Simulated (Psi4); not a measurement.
**InH3 (SMILES [InH3]): OMP2/def2-TZVP (core potential, density fitting for correlation)**

Aim: the vertical ionisation energy of InH3 at OMP2/def2-TZVP (core potential, density fitting for correlation), from 2 runs. 

Program for the calculation: Psi4 1.11.

2 further runs of the same task are left out: 2 set aside as unsound or not needed.

### Step 1. The molecule

InH3 has 4 atoms, charge 0, and is taken as a singlet. SMILES: `[InH3]`. The coordinates come from a PBE0-D4/def2-TZVP relaxation.

Bond lengths: In1–H2 1.724 Å, In1–H3 1.724 Å, In1–H4 1.724 Å. Angles: H2–In1–H3 120.0°, H2–In1–H4 120.0°, H3–In1–H4 120.0°.

### Step 2. A single-point energy at OMP2/def2-TZVP (core potential, density fitting for correlation)

The input, calc.dat:

```
memory 1600 mb

molecule molecule1 {
  In     0.013900    -0.015100    -0.005100
  H      0.415500     1.516000     0.678200
  H     -1.095600    -0.107300    -1.321400
  H      0.721800    -1.454000     0.628000
  units angstrom
  symmetry c1
}

set {
  basis def2-TZVP
  puream true
  e_convergence 1e-09
  d_convergence 1e-08
  scf_type pk
  num_frozen_docc 4
}

e_tot, wfn = energy('omp2', return_wfn=True)
```

The run is started by

```sh
$ psi4 calc.dat calc.out -n 1
```

calc.out:

```text
[...]
    !!!  WARNING: ECP capability is in beta. Please check occupations closely.  !!!
[...]
  Running in c1 symmetry.
[...]
  Nuclear repulsion =   19.868853091102615
[...]
  Multiplicity = 1
[...]
  Nalpha       = 12
  Nbeta        = 12
[...]
    Number of basis functions: 68
[...]
   @RHF iter   1:  -190.88201525920178   -1.16541e+00   4.34408e-03 ADIIS/DIIS
[...]
   @RHF iter   9:  -190.91353876651877   -2.80522e-11   8.08112e-09 DIIS
[...]
    Orbital Energies [Eh]
    ---------------------
    Doubly Occupied:
       1A     -5.382243     2A     -3.644135     3A     -3.633663
       4A     -3.633662     5A     -1.032201     6A     -1.023968
       7A     -1.023967     8A     -1.019535     9A     -1.019533
      10A     -0.560941    11A     -0.406046    12A     -0.406040
[...]
  @RHF Final Energy:  -190.91353876651877
   => Energetics <=
    Nuclear Repulsion Energy =             19.8688530911026149
    One-Electron Energy =                -375.9929156226150440
    Two-Electron Energy =                 165.2105237649936669
    Total Energy =                       -190.9135387665187693
[...]
 Multipole Moments:
 ------------------------------------------------------------------------------------
     Multipole            Electronic (a.u.)      Nuclear  (a.u.)        Total (a.u.)
 ------------------------------------------------------------------------------------
 L = 1.  Multiply by 2.5417464519 to convert [e a0] to [Debye]
 Dipole X            :         -0.0000195            0.0000000           -0.0000195
 Dipole Y            :         -0.0000080           -0.0000000           -0.0000080
 Dipole Z            :         -0.0002345            0.0001502           -0.0000843
 Magnitude           :                                                    0.0000869
[...]
	Warning: cc_lambda option is changed to TRUE
	For this residual convergence, default PCG convergence is:     1.00e-07
[...]
	DF-MP2 Total Energy (a.u.)         :  -191.20623155670381
[...]
	DF-MP2 Total Energy (a.u.)         :  -191.21455627912746
[...]
	DF-OMP2 Total Energy (a.u.)        :  -191.21455627912653
[...]
```

It took 11 s on 1 thread of AMD EPYC 7R43 (Zen 3), shared host; peak memory 0.23 GiB.

### Step 3. The doublet cation, same level

The input, h3in.xyz:

```xyz
4
H3In
In     0.013900    -0.015100    -0.005100
H      0.415500     1.516000     0.678200
H     -1.095600    -0.107300    -1.321400
H      0.721800    -1.454000     0.628000
```

The input, run.py:

```python
import numpy as np
from ase.calculators.psi4 import Psi4
from ase.io import read

a = read('h3in.xyz')
calc = Psi4(atoms=a, method='omp2', basis='def2-TZVP', memory='1600MB', num_threads=1, charge=1, multiplicity=2, label='psi4-calc', reference='uhf')
calc.psi4.set_options({'puream': True, 'e_convergence': 1e-09, 'd_convergence': 1e-08, 'scf_type': 'pk', 'num_frozen_docc': 4, 'maxiter': 200})
a.calc = calc

print(f'energy: {a.get_potential_energy():.6f} eV')
```

The run is started by

```sh
$ python run.py
```

psi4-calc.dat:

```text
[...]
    !!!  WARNING: ECP capability is in beta. Please check occupations closely.  !!!
[...]
  Running in c1 symmetry.
[...]
  Nuclear repulsion =   19.868853091102615
[...]
  Multiplicity = 2
[...]
  Nalpha       = 12
  Nbeta        = 11
[...]
    Number of basis functions: 68
[...]
   @UHF iter   1:  -190.50337804158582   -7.86776e-01   3.96386e-03 DIIS/ADIIS
[...]
   @UHF iter  20:  -190.54712634324935    1.98099e-11   7.27707e-09 DIIS
[...]
   @S^2 Observed:                7.782168960E-01
[...]
    Orbital Energies [Eh]
    ---------------------
    Alpha Occupied:
       1A     -5.659010     2A     -3.919615     3A     -3.916155
       4A     -3.906219     5A     -1.318853     6A     -1.303438
       7A     -1.299004     8A     -1.295576     9A     -1.291537
      10A     -0.909477    11A     -0.740969    12A     -0.654825
    Alpha Virtual:
      13A     -0.185497    14A     -0.112360    15A     -0.072014
      16A     -0.066713    17A     -0.018913    18A     -0.016686
      19A     -0.010518    20A      0.031069    21A      0.035840
      22A      0.054635    23A      0.143126    24A      0.167876
      25A      0.190522    26A      0.244311    27A      0.300233
[...]
  @UHF Final Energy:  -190.54712634324935
   => Energetics <=
    Nuclear Repulsion Energy =             19.8688530911026149
    One-Electron Energy =                -369.3750595752357526
    Two-Electron Energy =                 158.9590801408837990
    Total Energy =                       -190.5471263432493458
  UHF NO Occupations:
  HONO-2 :   10  A 1.9965345
  HONO-1 :   11  A 1.9894104
[...]
 Multipole Moments:
 ------------------------------------------------------------------------------------
     Multipole            Electronic (a.u.)      Nuclear  (a.u.)        Total (a.u.)
 ------------------------------------------------------------------------------------
 L = 1.  Multiply by 2.5417464519 to convert [e a0] to [Debye]
 Dipole X            :         -0.6194906            0.0000000           -0.6194906
 Dipole Y            :         -0.0514692           -0.0000000           -0.0514692
 Dipole Z            :         -0.7351471            0.0001502           -0.7349969
 Magnitude           :                                                    0.9626205
[...]
	Warning: cc_lambda option is changed to TRUE
	For this residual convergence, default PCG convergence is:     1.00e-07
[...]
	DF-SCS-MP2 Total Energy (a.u.)     :  -190.79653854470607
	DF-SOS-MP2 Total Energy (a.u.)     :  -190.78645904095356
[...]
	DF-SCS-OMP2 Total Energy (a.u.)    :  -190.80386583223566
	DF-SOS-OMP2 Total Energy (a.u.)    :  -190.77293078481944
	DF-SCS(N)-OMP2 Total Energy (a.u.) :  -190.70277562144483
[...]
	DF-OMP2 Total Energy (a.u.)        :  -190.82682055999416
[...]
```

On the terminal:

```text
energy: -5192.662278 eV
```

Wall time 35 s (1 thread of AMD EPYC 7R43 (Zen 3), shared host); peak memory 0.24 GiB.

### Step 4. Summary of results

Level: OMP2/def2-TZVP (core potential, density fitting for correlation), 4 core orbitals frozen.

| quantity | value |
| --- | --- |
| singlet InH3: total energy | -191.21456 Eh |
| singlet InH3: HOMO energy (Hartree–Fock orbitals) | -11.05 eV |
| singlet InH3: LUMO energy (Hartree–Fock orbitals) | 0.44 eV |
| singlet InH3: HOMO–LUMO gap (Hartree–Fock orbitals) | 11.49 eV |
| singlet InH3: correlation energy (4 core orbitals frozen) | -301.0 mEh |
| doublet cation: total energy | -190.82682 Eh |
| doublet cation: HOMO energy (Hartree–Fock orbitals) (highest over α and β) | -16.63 eV |
| doublet cation: LUMO energy (Hartree–Fock orbitals) (lowest over α and β) | -9.05 eV |
| doublet cation: correlation energy (4 core orbitals frozen) | -279.7 mEh |
| doublet cation: ⟨S²⟩ of the reference determinant | 0.778 |
| vertical ionisation energy (to the doublet cation) | 10.551 eV |

**Reading.** The vertical ionisation energy comes to 10.55 eV (1018 kJ/mol).
